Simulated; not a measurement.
# ScTa2: what a guessed cell relaxes into, part 2 of 3

Aim: relax a trial structure of ScTa2 and see where it ends.

DFT PBE, scalar-relativistic, plane waves, PAW. The steps go on from the part before.

## (4) Spin check on a coarse mesh

input.yaml

```yaml
crystal:
  lattice:
    - [3.8609084371, 0.0, 0.0]
    - [0.0, 3.8609084371, 0.0]
    - [0.0, 0.0, 4.907603751]
  atoms:
    - { symbol: Sc, position: [0.0, 0.0, 0.5], spin: 1.0 }
    - { symbol: Ta, position: [0.5, 0.5, 0.0] }
    - { symbol: Ta, position: [0.5, 0.5, 0.5] }
basis:
  ecutwfc: 420
kpoints:
  mp_grid: { grid: [4, 4, 4] }
hamiltonian:
  xc: pbe
scf:
  occupations: { method: gaussian, width: 0.1 }
  lower_state_search: "off"
output:
  forces: true
  stress: true
  eigenvalues: true
  populations: true
magnetization:
  spin_polarized: true
```

On the command line:

```console
> dft run input.yaml --threads 1 --pin off --max-ram 2560MiB --backend cpu --events-out ev --progress --plain --runs-dir out
```

Standard output, shortened:

```text
[...]
SCF converged after 17 iterations
Magnetization: -0.0000 μB (18.5000 up, 18.5000 down)
Absolute magnetization: 0.0000 μB (∫|ρ↑−ρ↓|, with the PAW one-centre terms)
Spin contamination: 0.0000 ħ² per cell (⟨S²⟩ above its minimum at these occupations)
Per-site moments (μB) at R_I (Å): [(-3.4833755073563856e-8, 1.126155746683178), (-4.888536834068828e-6, 1.01219327364375), (1.045286467610409e-6, 1.01219327364375)]
[...]
       -0.124684       0.000000       0.000000
        0.000000      -0.124684       0.000000
        0.000000       0.000000      -0.085399
  P = ⅓ Tr σ = -0.1116 GPa (-1.116 kbar)
--- Band table (eV; the first three rows and the last of 36) ---
[... band rows left out ...]
[...]
--- Löwdin populations: 3 sites ---
  site symbol       q [e]    m [muB]
     0     Sc     10.7282    -0.0000
     1     Ta     12.8259    -0.0000
     2     Ta     13.1956     0.0000
  spilling = 0.006766 (of n_electrons = 37.000000)
```

Run time: 3.4 s. Hardware: 1 thread of Intel Xeon 6975P-C (Granite Rapids), shared host; peak memory 0.42 GiB.

Per atom:

```tsv
atom	Löwdin electrons
Sc1	10.73
Ta2	12.83
Ta3	13.20
```

The Löwdin counts miss 0.25 of the 37 electrons, which the atomic orbitals do not span, so they are no charges.

The same cell is solved with trial moments on Sc. The largest site moment that stays is 0.00 μB and the cell's total 0.00 μB. The workflow keeps spin only above 0.25 μB on a site, so the next run goes without spin.

## (5) Relaxation on the finer mesh

The end of the coarse run is made exact in the group found at a tolerance of 0.06 Å and reduced to its primitive cell.

input.yaml

```yaml
crystal:
  lattice:
    - [3.8609084371, 0.0, 0.0]
    - [0.0, 3.8609084371, 0.0]
    - [0.0, 0.0, 4.907603751]
  atoms:
    - { symbol: Sc, position: [0.0, 0.0, 0.5] }
    - { symbol: Ta, position: [0.5, 0.5, 0.0] }
    - { symbol: Ta, position: [0.5, 0.5, 0.5] }
basis:
  ecutwfc: 420
kpoints:
  mp_grid: { grid: [12, 12, 10] }
hamiltonian:
  xc: pbe
scf:
  occupations: { method: gaussian, width: 0.1 }
output:
  forces: true
  stress: true
  eigenvalues: true
  write_density: true
  write_potential: true
  elf: true
  volumetric_format: npy
relax:
  adjacent_minimum: "off"
  f_tol: 0.01
  max_steps: 80
  cell: { stress_tol: 0.05 }
```

On the command line:

```console
> dft run input.yaml --threads 1 --pin off --max-ram 2560MiB --backend cpu --events-out ev --progress --plain --runs-dir out
```

Standard output:

```text
Warning: RAYON_NUM_THREADS=1 ignored (pool sized by the plan → 1); use --threads N
[... 9 set-up lines as earlier in the session ...]
Crystal: 3 atoms, lattice volume = 73.156 Å³
Basis set: ecut = 420 eV, 1465 PW (Γ), exchange–correlation on 54×54×72 points (8 copies of the dense FFT grid, shifted against one another)
Bands: 23, of which v1, the nominal top of the filled ones, is band 19 counted from 1 (18 counted from 0)
[... 1 set-up line as earlier in the session ...]
Space group: P4/mmm (ITA 123), of the structure as read, at distance tolerance 4.2e-5 Å
k-points: 168 of 1440
[... 8 set-up lines as earlier in the session ...]
SCF iter   1: F=—  HF=-21995.803061 eV  |F-HF|=—  |Δ(HF+E_count)|=         —  Δρ=1.01e-2  dr2=2.15e-1  ethr=1.77e-3  ⟨swp⟩=4.1  Hψ=16249  notcnv=0
preconditioner: auto → Kerker (q_TF=auto, 2.435 Å⁻¹)  [metal: Δε(μ)=0.003 eV  Ē_g=3.203 eV  σ=0.100 eV  W_gap=0.01  n_scr=18 (ndim 8)  ℏωp=15.7 eV  f_vac=0.000  D(μ)=4.90/eV (n_scr^D=48)]
SCF iter   2: F=—  HF=-21995.786988 eV  |F-HF|=—  |Δ(HF+E_count)|=   1.61e-2  Δρ=4.77e-3  dr2=3.98e-2  ethr=5.81e-4  ⟨swp⟩=1.0  Hψ=5210  notcnv=0  defer=1
SCF iter   3: F=—  HF=-21995.783973 eV  |F-HF|=—  |Δ(HF+E_count)|=   3.02e-3  Δρ=8.50e-4  dr2=2.92e-4  ethr=1.08e-4  ⟨swp⟩=1.8  Hψ=4081  notcnv=0  defer=1
SCF iter   4: F=—  HF=-21995.784017 eV  |F-HF|=—  |Δ(HF+E_count)|=   4.44e-5  Δρ=1.46e-4  dr2=2.36e-5  ethr=7.90e-7  ⟨swp⟩=2.0  Hψ=4912  notcnv=0  defer=1
SCF iter   5: F=—  HF=-21995.783942 eV  |F-HF|=—  |Δ(HF+E_count)|=   7.57e-5  Δρ=4.74e-5  dr2=1.68e-6  ethr=6.37e-8  ⟨swp⟩=2.1  Hψ=4686  notcnv=0  defer=1
SCF iter   6: F=—  HF=-21995.783942 eV  |F-HF|=—  |Δ(HF+E_count)|=   2.01e-7  Δρ=1.30e-5  dr2=1.42e-7  ethr=4.54e-9  ⟨swp⟩=2.2  Hψ=5105  notcnv=0  defer=1
SCF iter   7: F=-21995.783942 eV  HF=-21995.783942 eV  |F-HF|=4.24e-9  |Δ(HF+E_count)|=   1.42e-8  Δρ=3.51e-6  dr2=1.09e-8  ethr=2.70e-10  ⟨swp⟩=9.0  Hψ=23810  notcnv=0
SCF 1 converged in 7 iterations: F = -21995.783942 eV  dr2 = 1.09e-8
relax step   1: F+E_penalty+E_count = -21995.78394180 eV  Δ(F+E_penalty+E_count) = +0.000e0 eV  max|allowed force component| = 1.346e-28 eV/Å  Δτ_max = 0.0000 Å  P = +1.168 GPa  Ω = 73.156 Å³  (7 SCF iters, dr2 threshold 1.00e-7 eV, accepted)
Crystal: 3 atoms, lattice volume = 74.134 Å³
[... 2 set-up lines as earlier in the session ...]
iter 1 solved again at ethr=3.68e-5 eV; its pass at ethr=3.10e-3 eV (dr2=1.36e-2 eV) is discarded
SCF iter   1: F=—  HF=-21995.796731 eV  |F-HF|=—  |Δ(HF+E_count)|=         —  Δρ=2.82e-3  dr2=1.25e-2  ethr=3.68e-5  ⟨swp⟩=1.3  Hψ=22129  notcnv=0
preconditioner: auto → Kerker (q_TF=auto, 2.430 Å⁻¹)  [metal: Δε(μ)=0.004 eV  Ē_g=3.111 eV  σ=0.100 eV  W_gap=0.02  n_scr=18 (ndim 8)  ℏωp=15.5 eV  f_vac=0.000  D(μ)=5.12/eV (n_scr^D=56)]
SCF iter   2: F=—  HF=-21995.795027 eV  |F-HF|=—  |Δ(HF+E_count)|=   1.70e-3  Δρ=1.27e-3  dr2=2.12e-3  ethr=3.37e-5  ⟨swp⟩=1.5  Hψ=4048  notcnv=0
SCF iter   3: F=—  HF=-21995.794643 eV  |F-HF|=—  |Δ(HF+E_count)|=   3.84e-4  Δρ=3.82e-4  dr2=1.55e-4  ethr=5.72e-6  ⟨swp⟩=1.8  Hψ=4176  notcnv=0
SCF iter   4: F=—  HF=-21995.794549 eV  |F-HF|=—  |Δ(HF+E_count)|=   9.40e-5  Δρ=1.07e-4  dr2=1.18e-5  ethr=4.19e-7  ⟨swp⟩=2.0  Hψ=4697  notcnv=0
SCF iter   5: F=—  HF=-21995.794548 eV  |F-HF|=—  |Δ(HF+E_count)|=   9.92e-7  Δρ=3.20e-5  dr2=1.30e-6  ethr=3.20e-8  ⟨swp⟩=2.0  Hψ=4846  notcnv=0
SCF iter   6: F=-21995.794548 eV  HF=-21995.794548 eV  |F-HF|=3.75e-8  |Δ(HF+E_count)|=   6.46e-8  Δρ=9.68e-6  dr2=1.10e-7  ethr=8.11e-10  ⟨swp⟩=10.1  Hψ=26639  notcnv=0
the search or the solves at the SCF's close seem to have found levels that the self-consistency loop had missed (the run counts 1). By its estimate they hold under 1e-12 electrons; where the run keeps them, the occupations were computed again with them
SCF 2 converged in 6 iterations: F = -21995.794548 eV  dr2 = 1.10e-7
relax step   2: F+E_penalty+E_count = -21995.79454820 eV  Δ(F+E_penalty+E_count) = -1.061e-2 eV  max|allowed force component| = 1.935e-28 eV/Å  Δτ_max = 0.0000 Å  P = -0.679 GPa  Ω = 74.134 Å³  energy of the carried Pulay correction = -2.189e-4 eV  (6 SCF iters, dr2 threshold 3.00e-7 eV, accepted)
Crystal: 3 atoms, lattice volume = 73.230 Å³
Basis set: ecut = 420 eV, 1441 PW (Γ), exchange–correlation on 54×54×72 points (8 copies of the dense FFT grid, shifted against one another)
iter 1 solved again at ethr=3.05e-5 eV; its pass at ethr=3.10e-3 eV (dr2=1.13e-2 eV) is discarded
SCF iter   1: F=—  HF=-21995.796804 eV  |F-HF|=—  |Δ(HF+E_count)|=         —  Δρ=1.93e-3  dr2=1.13e-2  ethr=3.05e-5  ⟨swp⟩=1.0  Hψ=19463  notcnv=0
preconditioner: auto → Kerker (q_TF=auto, 2.435 Å⁻¹)  [metal: Δε(μ)=0.012 eV  Ē_g=3.153 eV  σ=0.100 eV  W_gap=0.07  n_scr=18 (ndim 8)  ℏωp=15.6 eV  f_vac=0.000  D(μ)=4.84/eV (n_scr^D=48)]
SCF iter   2: F=—  HF=-21995.795993 eV  |F-HF|=—  |Δ(HF+E_count)|=   8.11e-4  Δρ=8.01e-4  dr2=2.06e-3  ethr=3.05e-5  ⟨swp⟩=1.0  Hψ=3864  notcnv=0
SCF iter   3: F=—  HF=-21995.795792 eV  |F-HF|=—  |Δ(HF+E_count)|=   2.01e-4  Δρ=1.36e-4  dr2=1.97e-5  ethr=5.57e-6  ⟨swp⟩=1.8  Hψ=4121  notcnv=0
SCF iter   4: F=—  HF=-21995.795720 eV  |F-HF|=—  |Δ(HF+E_count)|=   7.24e-5  Δρ=3.14e-5  dr2=1.11e-6  ethr=5.34e-8  ⟨swp⟩=2.0  Hψ=4939  notcnv=0
iter 5 did not close the SCF: its close was put off for the readings that it lacked (scf_convergence_deferred on its scf_iter line)
SCF iter   5: F=-21995.795720 eV  HF=-21995.795720 eV  |F-HF|=9.21e-8  |Δ(HF+E_count)|=   1.84e-7  Δρ=1.28e-5  dr2=2.46e-7  ethr=3.01e-9  ⟨swp⟩=2.1  Hψ=4881  notcnv=0
SCF iter   6: F=-21995.795720 eV  HF=-21995.795720 eV  |F-HF|=1.27e-9  |Δ(HF+E_count)|=   3.20e-8  Δρ=3.84e-6  dr2=1.27e-8  ethr=6.65e-10  ⟨swp⟩=6.9  Hψ=23907  notcnv=0
SCF 3 converged in 6 iterations: F = -21995.795720 eV  dr2 = 1.27e-8
relax step   3: F+E_penalty+E_count = -21995.79571959 eV  Δ(F+E_penalty+E_count) = -1.171e-3 eV  max|allowed force component| = 6.048e-30 eV/Å  Δτ_max = 0.0000 Å  P = +0.232 GPa  Ω = 73.230 Å³  energy of the carried Pulay correction = -2.532e-5 eV  (6 SCF iters, dr2 threshold 3.00e-7 eV, accepted)
Crystal: 3 atoms, lattice volume = 73.533 Å³
iter 1 solved again at ethr=6.17e-6 eV; its pass at ethr=3.10e-3 eV (dr2=2.28e-3 eV) is discarded
SCF iter   1: F=—  HF=-21995.796273 eV  |F-HF|=—  |Δ(HF+E_count)|=         —  Δρ=9.03e-4  dr2=2.33e-3  ethr=6.17e-6  ⟨swp⟩=2.7  Hψ=21299  notcnv=0
preconditioner: auto → Kerker (q_TF=auto, 2.433 Å⁻¹)  [metal: Δε(μ)=0.001 eV  Ē_g=3.143 eV  σ=0.100 eV  W_gap=0.01  n_scr=18 (ndim 8)  ℏωp=15.6 eV  f_vac=0.000  D(μ)=4.95/eV (n_scr^D=48)]
SCF iter   2: F=—  HF=-21995.796102 eV  |F-HF|=—  |Δ(HF+E_count)|=   1.71e-4  Δρ=3.38e-4  dr2=3.44e-4  ethr=6.17e-6  ⟨swp⟩=1.0  Hψ=3866  notcnv=0
SCF iter   3: F=—  HF=-21995.796063 eV  |F-HF|=—  |Δ(HF+E_count)|=   3.91e-5  Δρ=7.21e-5  dr2=9.22e-6  ethr=9.29e-7  ⟨swp⟩=1.1  Hψ=3880  notcnv=0
SCF iter   4: F=—  HF=-21995.795990 eV  |F-HF|=—  |Δ(HF+E_count)|=   7.35e-5  Δρ=2.11e-5  dr2=7.03e-7  ethr=2.49e-8  ⟨swp⟩=1.9  Hψ=4313  notcnv=0
iter 5 did not close the SCF: its close was put off for the readings that it lacked (scf_convergence_deferred on its scf_iter line)
SCF iter   5: F=-21995.795990 eV  HF=-21995.795990 eV  |F-HF|=2.32e-8  |Δ(HF+E_count)|=   6.66e-8  Δρ=5.64e-6  dr2=3.95e-8  ethr=1.90e-9  ⟨swp⟩=1.9  Hψ=4553  notcnv=0
SCF iter   6: F=-21995.795990 eV  HF=-21995.795990 eV  |F-HF|=2.48e-9  |Δ(HF+E_count)|=   5.18e-9  Δρ=1.73e-6  dr2=4.01e-9  ethr=1.07e-10  ⟨swp⟩=6.1  Hψ=21200  notcnv=0
the search or the solves at the SCF's close seem to have found levels that the self-consistency loop had missed (the run counts 1). By its estimate they hold under 1e-12 electrons; where the run keeps them, the occupations were computed again with them
SCF 4 converged in 6 iterations: F = -21995.795990 eV  dr2 = 4.01e-9
relax step   4: F+E_penalty+E_count = -21995.79598961 eV  Δ(F+E_penalty+E_count) = -2.700e-4 eV  max|allowed force component| = 1.788e-29 eV/Å  Δτ_max = 0.0000 Å  P = -0.005 GPa  Ω = 73.533 Å³  energy of the carried Pulay correction = -8.948e-5 eV  (6 SCF iters, dr2 threshold 2.71e-7 eV, accepted)
[... 1 set-up line as earlier in the session ...]
iter 1 solved again at ethr=7.48e-8 eV; its pass at ethr=3.10e-3 eV (dr2=2.77e-5 eV) is discarded
SCF iter   1: F=—  HF=-21995.796148 eV  |F-HF|=—  |Δ(HF+E_count)|=         —  Δρ=8.97e-5  dr2=1.75e-7  ethr=7.48e-8  ⟨swp⟩=3.6  Hψ=26599  notcnv=0
preconditioner: auto → Kerker (q_TF=auto, 2.433 Å⁻¹)  [metal: Δε(μ)=0.005 eV  Ē_g=3.143 eV  σ=0.100 eV  W_gap=0.03  n_scr=18 (ndim 8)  ℏωp=15.6 eV  f_vac=0.000  D(μ)=4.94/eV (n_scr^D=48)]
SCF iter   2: F=—  HF=-21995.796090 eV  |F-HF|=—  |Δ(HF+E_count)|=   5.77e-5  Δρ=4.56e-5  dr2=4.59e-8  ethr=4.72e-10  ⟨swp⟩=2.2  Hψ=5594  notcnv=0
SCF iter   3: F=—  HF=-21995.796095 eV  |F-HF|=—  |Δ(HF+E_count)|=   4.93e-6  Δρ=7.75e-7  dr2=2.74e-10  ethr=1.24e-10  ⟨swp⟩=2.4  Hψ=5674  notcnv=0
SCF iter   4: F=—  HF=-21995.796095 eV  |F-HF|=—  |Δ(HF+E_count)|=  1.38e-10  Δρ=2.46e-7  dr2=7.44e-11  ethr=1.00e-12  ⟨swp⟩=2.0  Hψ=5570  notcnv=0
iter 5 did not close the SCF: its close was put off for the readings that it lacked (scf_convergence_deferred on its scf_iter line)
SCF iter   5: F=-21995.796095 eV  HF=-21995.796095 eV  |F-HF|=1.46e-11  |Δ(HF+E_count)|=  1.09e-11  Δρ=8.60e-8  dr2=1.02e-11  ethr=1.00e-12  ⟨swp⟩=1.0  Hψ=3864  notcnv=0
iter 6 did not close the SCF: its close was put off for the readings that it lacked (scf_convergence_deferred on its scf_iter line)
SCF iter   6: F=-21995.796095 eV  HF=-21995.796095 eV  |F-HF|=3.64e-12  |Δ(HF+E_count)|=  1.82e-11  Δρ=2.60e-8  dr2=5.82e-13  ethr=1.00e-12  ⟨swp⟩=1.0  Hψ=3864  notcnv=0
iter 7 did not close the SCF: its close was put off for the readings that it lacked (scf_convergence_deferred on its scf_iter line)
SCF iter   7: F=-21995.796095 eV  HF=-21995.796095 eV  |F-HF|=0.00e0  |Δ(HF+E_count)|=  1.09e-11  Δρ=4.69e-9  dr2=3.06e-14  ethr=1.00e-12  ⟨swp⟩=1.0  Hψ=3864  notcnv=0
iter 8 did not close the SCF: its close was put off for the readings that it lacked (scf_convergence_deferred on its scf_iter line)
SCF iter   8: F=-21995.796095 eV  HF=-21995.796095 eV  |F-HF|=3.64e-12  |Δ(HF+E_count)|=  7.28e-12  Δρ=1.45e-9  dr2=1.64e-15  ethr=1.00e-12  ⟨swp⟩=1.0  Hψ=3864  notcnv=0
SCF iter   9: F=-21995.796095 eV  HF=-21995.796095 eV  |F-HF|=3.64e-12  |Δ(HF+E_count)|=  3.64e-12  Δρ=4.44e-10  dr2=2.10e-16  ethr=1.00e-12  ⟨swp⟩=2.2  Hψ=9531  notcnv=0
SCF 5 converged in 9 iterations: F = -21995.796095 eV  dr2 = 2.10e-16
relax step   5: F+E_penalty+E_count = -21995.79609517 eV  Δ(F+E_penalty+E_count) = -1.056e-4 eV  max|allowed force component| = 6.311e-30 eV/Å  Δτ_max = 0.0000 Å  P = -0.004 GPa  Ω = 73.533 Å³  stress off target by 1.06e-2 GPa  SCF on the basis re-selected at this cell (its energy is not comparable with the rows above)  (9 SCF iters)
basis re-selected at this cell: Δ(F+E_penalty+E_count) = -1.056e-4 eV, ΔP = +0.001 GPa vs the last step (what re-selecting the basis moved, of the pressure what is left beyond the Pulay correction that the steps carried, after the strain that the cell walked since its last selection, with what the two solves' SCF thresholds leave and, on support functions, any second-order correction that the steps lacked; it is no measure of the basis error at this ecutwfc). This SCF's stress stands 1.06e-2 GPa from its target on what of the cell is left free (relax.cell.stress_tol is 5.00e-2 GPa) and its largest allowed force component is 6.31e-30 eV/Å (relax.f_tol is 1.00e-2 eV/Å): within both
SCF converged after 9 iterations
Free energy (F): -21995.796095 eV
Harris-Foulkes:  -21995.796095 eV  (|F-HF|=3.64e-12)
Internal energy: -21995.771370 eV  (E = F + TS)
E sigma→0 (E₀):  -21995.783733 eV
Entropy (-TS):   -0.024725 eV (-8.242 meV/atom)
Fermi energy:    11.670074 eV
--- Per-component energies (eV) ---
  E_band       = -535.450413
  E_kinetic    = 991.445839
  E_local      = -2700.482703  (includes V_loc(G=0)·N_el)
  E_nonlocal   = 116.877094
  E_hartree    = 966.147690
  E_xc         = -537.925671
  E_vxc        = -532.903060  (∫ρ·V_xc dr)
  E_paw        = -17749.552313  (= ΣΔE_a)
  E_vpaw       = -342.683314  (= ΣTr[D̂ρ^β])
  E_aug_tail   = 0.000350  (compensation charges beyond the density's cutoff)
  E_ewald      = -3082.281656
  E_smearing   = -0.024725  (= −TS)
  E_closure    = 0.000000  (closes the sum)
  Σ components = -21995.796095   (vs F -21995.796095, Δ=0.00e0)
--- Forces (eV/Å), atoms counted from 1 ---
  atom   1  Sc    -0.00000000     0.00000000     0.00000000
  atom   2  Ta     0.00000000     0.00000000     0.00000000
  atom   3  Ta     0.00000000     0.00000000     0.00000000
  max |Σ_I F_I| component: 9.47e-30 eV/Å
--- Stress (GPa, compression-positive) ---
       -0.000783       0.000000       0.000000
        0.000000      -0.000783       0.000000
        0.000000       0.000000      -0.010617
  P = ⅓ Tr σ = -0.0041 GPa (-0.041 kbar)
--- Band table (eV; the first three rows and the last of 168) ---
  k-point 0: bands = ["-56.5364", "-55.3314", "-37.1823", "-23.7230", "-23.0985", "-23.0985", "-21.9994", "-21.9994", "-21.0919", "-15.9107", "-15.7801", "-15.7801", "5.6050", "8.8402", "8.9786", "9.9103", "9.9103", "10.0973", "10.4291", "11.9900", "13.1115", "13.6955", "14.9511"]
  k-point 1: bands = ["-56.5353", "-55.3328", "-37.1823", "-23.6727", "-23.0966", "-23.0966", "-22.0018", "-22.0018", "-21.1589", "-15.9109", "-15.7801", "-15.7801", "5.7055", "8.8691", "9.1154", "9.9462", "10.0013", "10.0013", "10.4396", "11.9182", "13.1258", "13.6725", "14.8168"]
  k-point 2: bands = ["-56.5322", "-55.3363", "-37.1823", "-23.5271", "-23.0917", "-23.0917", "-22.0082", "-22.0082", "-21.3479", "-15.9113", "-15.7801", "-15.7801", "5.9870", "8.9499", "9.2999", "9.7884", "10.2704", "10.2704", "10.4677", "11.7292", "13.1491", "13.6121", "14.3896"]
  k-point 167: bands = ["-56.5229", "-55.3437", "-37.1789", "-23.1071", "-23.1071", "-22.9059", "-22.0798", "-22.0798", "-22.0661", "-15.9084", "-15.7900", "-15.7900", "9.8546", "9.8546", "10.5428", "10.6028", "10.7150", "10.7150", "10.7413", "12.5944", "13.0834", "14.1618", "14.3574"]
--- Relaxed structure (4 steps of the walk, 4 accepted, 1 SCFs on fresh bases) ---
  F+E_penalty+E_count = -21995.79609517 eV   max|allowed force component| = 6.311e-30 eV/Å   (the final SCF, on the basis selected at the relaxed cell)
  cell:  # Å, volume = 73.5325 Å³
    - [3.8445174862846248, -2.666889872867242e-34, 0.0]
    - [-2.666889872867242e-34, 3.8445174862846248, 0.0]
    - [0.0, 0.0, 4.9750297675743065]
  atoms:
    - { symbol: Sc, position: [2.486833866676275e-34, 9.1484309532185e-35, 0.5] }
    - { symbol: Ta, position: [0.5000000000000001, 0.5000000000000001, 0.0] }
    - { symbol: Ta, position: [0.5000000000000001, 0.5000000000000001, 0.5] }
```

Wall time 50 s (1 thread of Intel Xeon 6975P-C (Granite Rapids), shared host); peak memory 0.59 GiB.

Relaxation path:

| step | E - E(step 1) (eV/cell) | largest force component (eV/Å) | pressure (GPa) | volume (Å³) |
| --- | --- | --- | --- | --- |
| 1 | 0.0000 | 0.0000 | 1.17 | 73.16 |
| 2 | -0.0106 | 0.0000 | -0.68 | 74.13 |
| 3 | -0.0118 | 0.0000 | 0.23 | 73.23 |
| 4 | -0.0120 | 0.0000 | 0.00 | 73.53 |
| 5 | -0.0122 | 0.0000 | 0.00 | 73.53 |

Step 1 is the start. Step 5 repeats the geometry before it on a plane-wave basis chosen anew for that cell, so its energy need not be comparable with the rows above.

|  | before | after | change |
| --- | --- | --- | --- |
| a (Å) | 3.861 | 3.845 | -0.4 % |
| b (Å) | 3.861 | 3.845 | -0.4 % |
| c (Å) | 4.908 | 4.975 | +1.4 % |
| volume (Å³/atom) | 24.39 | 24.51 | +0.5 % |
| shortest distance (Å) | 2.454 | 2.488 | +1.4 % |
| space group (0.01 Å) | P4/mmm | P4/mmm | same |

The run keeps the 16 symmetry operations of the start, so it could not have lowered the symmetry.

Density in a lattice plane of the grid's cell (edges 3.84 and 3.84 Å, at 0.500 of the third edge), which holds Sc and Ta.

Values in e/Å³, 12 rows by 12 columns:
```
6.36 4.93 1.90 0.37 0.20 0.18 0.18 0.18 0.20 0.37 1.90 4.93
2.66 1.90 0.77 0.30 0.25 0.25 0.25 0.25 0.25 0.30 0.77 1.90
0.43 0.37 0.30 0.30 0.40 0.57 0.69 0.57 0.40 0.30 0.30 0.37
0.18 0.20 0.25 0.40 1.13 2.37 2.95 2.37 1.13 0.40 0.25 0.20
0.16 0.18 0.25 0.57 2.37 4.18 4.31 4.18 2.37 0.57 0.25 0.18
0.16 0.18 0.25 0.69 2.95 4.31 3.36 4.31 2.95 0.69 0.25 0.18
0.16 0.18 0.25 0.57 2.37 4.18 4.31 4.18 2.37 0.57 0.25 0.18
0.18 0.20 0.25 0.40 1.13 2.37 2.95 2.37 1.13 0.40 0.25 0.20
0.43 0.37 0.30 0.30 0.40 0.57 0.69 0.57 0.40 0.30 0.30 0.37
2.66 1.90 0.77 0.30 0.25 0.25 0.25 0.25 0.25 0.30 0.77 1.90
6.36 4.93 1.90 0.37 0.20 0.18 0.18 0.18 0.20 0.37 1.90 4.93
7.44 6.36 2.66 0.43 0.18 0.16 0.16 0.16 0.18 0.43 2.66 6.36
```
Columns run along the first of these edges and rows up along the second, over one cell in 12 and 12 even steps from the bottom left corner. Atoms in the plane (fractional): Sc at (0.00, 0.00), Ta at (0.50, 0.50).

ELF in the same plane.

Values, 12 rows by 12 columns:
```
0.44 0.66 0.64 0.17 0.21 0.39 0.45 0.39 0.21 0.17 0.64 0.66
0.66 0.64 0.41 0.20 0.28 0.26 0.22 0.26 0.28 0.20 0.41 0.64
0.19 0.17 0.20 0.30 0.28 0.27 0.29 0.27 0.28 0.30 0.20 0.17
0.16 0.21 0.28 0.28 0.50 0.66 0.67 0.66 0.50 0.28 0.28 0.21
0.44 0.39 0.26 0.27 0.66 0.64 0.41 0.64 0.66 0.27 0.26 0.39
0.57 0.45 0.22 0.29 0.67 0.41 0.03 0.41 0.67 0.29 0.22 0.45
0.44 0.39 0.26 0.27 0.66 0.64 0.41 0.64 0.66 0.27 0.26 0.39
0.16 0.21 0.28 0.28 0.50 0.66 0.67 0.66 0.50 0.28 0.28 0.21
0.19 0.17 0.20 0.30 0.28 0.27 0.29 0.27 0.28 0.30 0.20 0.17
0.66 0.64 0.41 0.20 0.28 0.26 0.22 0.26 0.28 0.20 0.41 0.64
0.44 0.66 0.64 0.17 0.21 0.39 0.45 0.39 0.21 0.17 0.64 0.66
0.03 0.44 0.66 0.19 0.16 0.44 0.57 0.44 0.16 0.19 0.66 0.44
```
Columns run along the first of these edges and rows up along the second, over one cell in 12 and 12 even steps from the bottom left corner. Atoms in the plane (fractional): Sc at (0.00, 0.00), Ta at (0.50, 0.50).

Both are smooth fields of the valence electrons: close to the nuclei they are not physical.

Outside the cores ELF peaks at 0.57 between the atoms, 1.9 Å from Ta.

(Continued in part 3 of 3.)
